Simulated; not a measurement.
# YRh: LDA, GGA and meta-GGA on one cell

Aim: hold the geometry of YRh and change the functional (LDA, PBEsol, r²SCAN), with LAPW and PAW, to see how pressure and electronic structure move. Some runs scale the volume too.

Program: an electronic-structure code. Level of theory: DFT, scalar-relativistic, functionals as named in each step. These are calculated values, not measurements.

### Step 1. The starting structure

The structure is cubic, space group Pm-3m (No. 221). Conventional cell: a = 3.407 Å, b = 3.407 Å, c = 3.407 Å, α = 90.00°, β = 90.00°, γ = 90.00°. Y (site symmetry m-3m) is surrounded by 8 Rh at 2.95 Å. Around Rh (site symmetry m-3m) lie 8 Y at 2.95 Å.

Structure file:

```cif
data_structure
_symmetry_space_group_name_H-M 'P 1'
_symmetry_Int_Tables_number 1
_cell_length_a 3.4070
_cell_length_b 3.4070
_cell_length_c 3.4070
_cell_angle_alpha 90.000
_cell_angle_beta 90.000
_cell_angle_gamma 90.000
_cell_volume 39.55
loop_
_atom_site_label
_atom_site_type_symbol
_atom_site_fract_x
_atom_site_fract_y
_atom_site_fract_z
_atom_site_occupancy
Y1 Y 0.50000 0.50000 0.50000 1
Rh1 Rh 0.00000 0.00000 0.00000 1
```

Atoms are numbered in the order of the input: Y1, Rh2.

### Step 2. LDA, LAPW

File input.yaml:

```yaml
crystal:
  lattice:
    - [3.407, 0.0, 0.0]
    - [0.0, 3.407, 0.0]
    - [0.0, 0.0, 3.407]
  atoms:
    - { symbol: "Y", position: [0.5, 0.5, 0.5] }
    - { symbol: Rh, position: [0.0, 0.0, 0.0] }
kpoints:
  mp_grid: { grid: [11, 11, 11] }
  band_path:
    path:
      - [0.0, 0.0, 0.0]
      - [0.0, 0.5, 0.0]
      - [0.5, 0.5, 0.0]
      - [0.0, 0.0, 0.0]
      - [0.5, 0.5, 0.5]
      - [0.0, 0.5, 0.0]
      - [0.5, 0.5, 0.5]
      - [0.5, 0.5, 0.0]
    npoints: 5
scf:
  occupations: { method: fermi_dirac, width: 0.05 }
hamiltonian:
  xc: lda
  pseudopotentials: { kind: all_electron, lapw: { basis_error: 0.001 } }
output:
  forces: true
  stress: true
  eigenvalues: true
```

On the command line:

```
dft run input.yaml --threads 1 --pin off --max-ram 2048MiB --backend cpu --events-out ev --progress --plain --runs-dir out
```

### Step 3. LDA, PAW

input.yaml, as its differences from that of step 2:

```diff
@@ -25,3 +25,3 @@
   xc: lda
-  pseudopotentials: { kind: all_electron, lapw: { basis_error: 0.001 } }
+  pseudopotentials: { kind: paw }
 output:
@@ -30 +30,2 @@
   eigenvalues: true
+  efg: { contact_densities: true }
```

### Step 4. LDA, LAPW, volume × 0.96

File input.yaml:

```yaml
crystal:
  lattice:
    - [3.3609538149, 0.0, 0.0]
    - [0.0, 3.3609538149, 0.0]
    - [0.0, 0.0, 3.3609538149]
  atoms:
    - { symbol: "Y", position: [0.5, 0.5, 0.5] }
    - { symbol: Rh, position: [0.0, 0.0, 0.0] }
kpoints:
  mp_grid: { grid: [11, 11, 11] }
scf:
  occupations: { method: fermi_dirac, width: 0.05 }
hamiltonian:
  xc: lda
  pseudopotentials: { kind: all_electron, lapw: { basis_error: 0.001 } }
output:
  forces: true
  stress: true
  eigenvalues: true
```

### Step 5. LDA, PAW, volume × 0.96

input.yaml, as its differences from that of step 4:

```diff
@@ -14,3 +14,3 @@
   xc: lda
-  pseudopotentials: { kind: all_electron, lapw: { basis_error: 0.001 } }
+  pseudopotentials: { kind: paw }
 output:
@@ -19 +19,2 @@
   eigenvalues: true
+  efg: { contact_densities: true }
```

### Step 6. PBEsol, LAPW

File input.yaml:

```yaml
crystal:
  lattice:
    - [3.407, 0.0, 0.0]
    - [0.0, 3.407, 0.0]
    - [0.0, 0.0, 3.407]
  atoms:
    - { symbol: "Y", position: [0.5, 0.5, 0.5] }
    - { symbol: Rh, position: [0.0, 0.0, 0.0] }
kpoints:
  mp_grid: { grid: [11, 11, 11] }
  band_path:
    path:
      - [0.0, 0.0, 0.0]
      - [0.0, 0.5, 0.0]
      - [0.5, 0.5, 0.0]
      - [0.0, 0.0, 0.0]
      - [0.5, 0.5, 0.5]
      - [0.0, 0.5, 0.0]
      - [0.5, 0.5, 0.5]
      - [0.5, 0.5, 0.0]
    npoints: 5
scf:
  occupations: { method: fermi_dirac, width: 0.05 }
hamiltonian:
  xc: pbesol
  pseudopotentials: { kind: all_electron, lapw: { basis_error: 0.001 } }
output:
  forces: true
  stress: true
  eigenvalues: true
```

### Step 7. PBEsol, PAW

input.yaml, as its differences from that of step 6:

```diff
@@ -25,3 +25,3 @@
   xc: pbesol
-  pseudopotentials: { kind: all_electron, lapw: { basis_error: 0.001 } }
+  pseudopotentials: { kind: paw }
 output:
@@ -30 +30,6 @@
   eigenvalues: true
+  efg: { contact_densities: true }
+  write_density: true
+  write_potential: true
+  elf: true
+  volumetric_format: npy
```

### Step 8. PBEsol, LAPW, volume × 1.04

File input.yaml:

```yaml
crystal:
  lattice:
    - [3.4518340888, 0.0, 0.0]
    - [0.0, 3.4518340888, 0.0]
    - [0.0, 0.0, 3.4518340888]
  atoms:
    - { symbol: "Y", position: [0.5, 0.5, 0.5] }
    - { symbol: Rh, position: [0.0, 0.0, 0.0] }
kpoints:
  mp_grid: { grid: [11, 11, 11] }
scf:
  occupations: { method: fermi_dirac, width: 0.05 }
hamiltonian:
  xc: pbesol
  pseudopotentials: { kind: all_electron, lapw: { basis_error: 0.001 } }
output:
  forces: true
  stress: true
  eigenvalues: true
```

### Step 9. PBEsol, PAW, volume × 1.04

input.yaml, as its differences from that of step 8:

```diff
@@ -14,3 +14,3 @@
   xc: pbesol
-  pseudopotentials: { kind: all_electron, lapw: { basis_error: 0.001 } }
+  pseudopotentials: { kind: paw }
 output:
@@ -19 +19,6 @@
   eigenvalues: true
+  efg: { contact_densities: true }
+  write_density: true
+  write_potential: true
+  elf: true
+  volumetric_format: npy
```

### Step 10. r²SCAN, LAPW

File input.yaml:

```yaml
crystal:
  lattice:
    - [3.407, 0.0, 0.0]
    - [0.0, 3.407, 0.0]
    - [0.0, 0.0, 3.407]
  atoms:
    - { symbol: "Y", position: [0.5, 0.5, 0.5] }
    - { symbol: Rh, position: [0.0, 0.0, 0.0] }
kpoints:
  mp_grid: { grid: [11, 11, 11] }
  band_path:
    path:
      - [0.0, 0.0, 0.0]
      - [0.0, 0.5, 0.0]
      - [0.5, 0.5, 0.0]
      - [0.0, 0.0, 0.0]
      - [0.5, 0.5, 0.5]
      - [0.0, 0.5, 0.0]
      - [0.5, 0.5, 0.5]
      - [0.5, 0.5, 0.0]
    npoints: 5
scf:
  occupations: { method: fermi_dirac, width: 0.05 }
hamiltonian:
  xc: r2scan
  pseudopotentials: { kind: all_electron, lapw: { basis_error: 0.001 } }
output:
  forces: true
  stress: true
  eigenvalues: true
```

### Step 11. r²SCAN, PAW

input.yaml, as its differences from that of step 10:

```diff
@@ -25,3 +25,3 @@
   xc: r2scan
-  pseudopotentials: { kind: all_electron, lapw: { basis_error: 0.001 } }
+  pseudopotentials: { kind: paw }
 output:
@@ -30 +30,2 @@
   eigenvalues: true
+  efg: { contact_densities: true }
```

### Step 12. r²SCAN, LAPW, volume × 1.04

File input.yaml:

```yaml
crystal:
  lattice:
    - [3.4518340888, 0.0, 0.0]
    - [0.0, 3.4518340888, 0.0]
    - [0.0, 0.0, 3.4518340888]
  atoms:
    - { symbol: "Y", position: [0.5, 0.5, 0.5] }
    - { symbol: Rh, position: [0.0, 0.0, 0.0] }
kpoints:
  mp_grid: { grid: [11, 11, 11] }
scf:
  occupations: { method: fermi_dirac, width: 0.05 }
hamiltonian:
  xc: r2scan
  pseudopotentials: { kind: all_electron, lapw: { basis_error: 0.001 } }
output:
  forces: true
  stress: true
  eigenvalues: true
```

### Step 13. r²SCAN, PAW, volume × 1.04

input.yaml, as its differences from that of step 12:

```diff
@@ -14,3 +14,3 @@
   xc: r2scan
-  pseudopotentials: { kind: all_electron, lapw: { basis_error: 0.001 } }
+  pseudopotentials: { kind: paw }
 output:
@@ -19 +19,2 @@
   eigenvalues: true
+  efg: { contact_densities: true }
```

(Steps that only read results are left out.)

Q: Predict the outcome of this session. Wanted: pressure, LDA; pressure, PBEsol; pressure, r²SCAN; pressure, LDA, LAPW, volume × 0.96; pressure, PBEsol, LAPW, volume × 1.04; pressure, r²SCAN, LAPW, volume × 1.04.

The runs gave:

| quantity | value |
| --- | --- |
| pressure, LDA (LAPW) | -5.91 GPa |
| pressure, PBEsol (LAPW) | -2.46 GPa |
| pressure, r²SCAN (LAPW) | 0.95 GPa |
| pressure, LDA, LAPW, volume × 0.96 | -1.16 GPa |
| pressure, PBEsol, LAPW, volume × 1.04 | -6.45 GPa |
| pressure, r²SCAN, LAPW, volume × 1.04 | -3.42 GPa |

LAPW pressures run LDA (-5.9 GPa) < PBEsol (-2.5 GPa) < r²SCAN (0.9 GPa); a lower pressure means a smaller equilibrium volume. A straight line through the two LDA volumes puts zero pressure near 18.79 Å³/atom. A straight line through the two r²SCAN volumes puts zero pressure near 19.94 Å³/atom. Over the pairs set side by side here (LDA, LDA, PBEsol, PBEsol, r²SCAN, r²SCAN), PAW stays within 0.02 GPa of LAPW.

Timing: 12 timed runs behind this (inputs of 2 atoms) needed 5 to 31 s of wall time each (median 16 s), on one thread of Arm Neoverse V1. The hosts were shared, so the times are rough. The program was a development build.
